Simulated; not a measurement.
Debugging a geometry optimisation of C₂H₆ClFSi, SMILES FC(Cl)C[SiH3] (unnamed code through its Python package).

`opt.py`:
```python
'''Geometry optimisation of C2H6ClFSi.'''

import warnings

import dft as az
import numpy as np

BASIS_SET = '6-31G*'
XC = 'cam_b3lyp'

GEOMETRY = '''
F    -0.26500   -0.04460    2.03350
C     0.64150   -0.37600    1.13230
Cl    1.39360   -1.84850    1.73420
C     0.07560   -0.63120   -0.21930
Si   -0.65840    0.88510   -1.05100
H     1.40460    0.43000    1.09480
H     0.75790   -1.09730   -0.89020
H    -0.78610   -1.33520   -0.10220
H    -1.73770    1.52490   -0.18460
H     0.44330    1.87580   -1.16980
H    -1.20390    0.56010   -2.35700
'''


def main() -> None:
    warnings.simplefilter('ignore', az.DeckWarning)

    c2h6clfsi = az.Crystal.molecule()
    for line in GEOMETRY.strip().splitlines():
        symbol, *xyz = line.split()
        c2h6clfsi = c2h6clfsi.atom(symbol, [float(v) for v in xyz])

    calculation = (
        c2h6clfsi.calculation()
        .basis(gaussian=BASIS_SET)
        .functional(XC)
    )
    symbols = [site.symbol for site in c2h6clfsi.cartesian_sites]
    start = np.array([site.position_ang for site in c2h6clfsi.cartesian_sites], dtype=float)
    def progress(event):
        if event['event'] == 'relax_step':
            row = event['data']
            print(f'step {row["step"]:3d}  E = {row["lagrangian_ev"]:.6f} eV  max force {row["allowed_force_max_ev_ang"]:.4f} eV/A')


    summary = calculation.relax(force_tolerance=0.02, max_steps=30).session().execute(on_event=progress).report
    end = np.array(summary['positions_ang'])

    print(f'E = {summary["free_energy_ev"]:.6f} eV = {summary["free_energy_ev"] / 27.211386246:.7f} Ha')
    print('converged:', summary['converged'], ' doubts:', summary['published_state_doubts'] or 'none')

    print('bond        before    after (A)')
    for i, j in [(0, 1), (1, 2), (1, 3), (1, 5), (3, 4), (3, 6), (3, 7), (4, 8), (4, 9), (4, 10)]:
        d0, d1 = (np.linalg.norm(xyz[i] - xyz[j]) for xyz in (start, end))
        print(f'{symbols[i]}{i}-{symbols[j]}{j}'.ljust(10), f'{d0:8.4f} {d1:8.4f}')
    for i, j, k in [(0, 1, 2), (0, 1, 3), (0, 1, 5), (2, 1, 3), (2, 1, 5), (3, 1, 5), (1, 3, 4), (1, 3, 6)]:
        u, v = end[i] - end[j], end[k] - end[j]
        print(f'angle {symbols[i]}{i}-{symbols[j]}{j}-{symbols[k]}{k}: {np.degrees(np.arccos(np.clip(u @ v / np.linalg.norm(u) / np.linalg.norm(v), -1, 1))):.2f} deg')


if __name__ == '__main__':
    main()
```

```console
$ python opt.py
Traceback (most recent call last):
  File "opt.py", line 63, in <module>
    main()
    ~~~~^^
  File "opt.py", line 47, in main
    summary = calculation.relax(force_tolerance=0.02, max_steps=30).session().execute(on_event=progress).report
              ^^^^^^^^^^^^^^^^^^^^^^^^^^^^^^^^^^^^^^^^^^^^^^^^^^^^^^^^^^^^^^^^^^^^^^^
  ...
AttributeError: 'dft.Session' object has no attribute 'execute'
```
(Library frames cut from the traceback.)

Why does it end like this?

The fault: a session has to be planned before it's executed. The cap on steps that the faulty run carried goes too. The change:

```diff
--- before
+++ after
@@ -46,3 +46,3 @@
 
-    summary = calculation.relax(force_tolerance=0.02, max_steps=30).session().execute(on_event=progress).report
+    summary = calculation.relax(force_tolerance=0.02).session().plan().execute(on_event=progress).report
     end = np.array(summary['positions_ang'])
```

With that change:

```console
$ python opt.py
step   1  E = -25286.129698 eV  max force 2.5252 eV/A
step   2  E = -25286.325494 eV  max force 0.7167 eV/A
step   3  E = -25286.356381 eV  max force 0.1518 eV/A
step   4  E = -25286.365084 eV  max force 0.0991 eV/A
step   5  E = -25286.371038 eV  max force 0.1613 eV/A
step   6  E = -25286.374469 eV  max force 0.0961 eV/A
step   7  E = -25286.376226 eV  max force 0.0386 eV/A
step   8  E = -25286.376475 eV  max force 0.0422 eV/A
step   9  E = -25286.376491 eV  max force 0.0345 eV/A
step  10  E = -25286.376587 eV  max force 0.0045 eV/A
E = -25286.376705 eV = -929.2572042 Ha
converged: True  doubts: none
bond        before    after (A)
F0-C1        1.3205   1.3672
C1-Cl2       1.7596   1.8024
C1-C3        1.4873   1.5065
C1-H5        1.1106   1.0908
C3-Si4       1.8787   1.8988
C3-H6        1.0644   1.0941
C3-H7        1.1189   1.0946
Si4-H8       1.5248   1.4800
Si4-H9       1.4864   1.4849
Si4-H10      1.4522   1.4840
angle F0-C1-Cl2: 107.74 deg
angle F0-C1-C3: 109.93 deg
angle F0-C1-H5: 108.17 deg
angle Cl2-C1-C3: 112.09 deg
angle Cl2-C1-H5: 105.67 deg
angle C3-C1-H5: 112.99 deg
angle C1-C3-Si4: 112.06 deg
angle C1-C3-H6: 109.16 deg
```

Notes:
- Total energies depend on the basis set; only differences at equal settings carry meaning.
- The end point is the stationary point reached from this start; no frequency run checks that it is a minimum, and the basis set is modest.
- Finished in 120 s on 1 thread of Arm Neoverse N1, on a shared host, peak memory 0.32 GiB.

(Lines on the test bed's own set-up are left out of the output.)
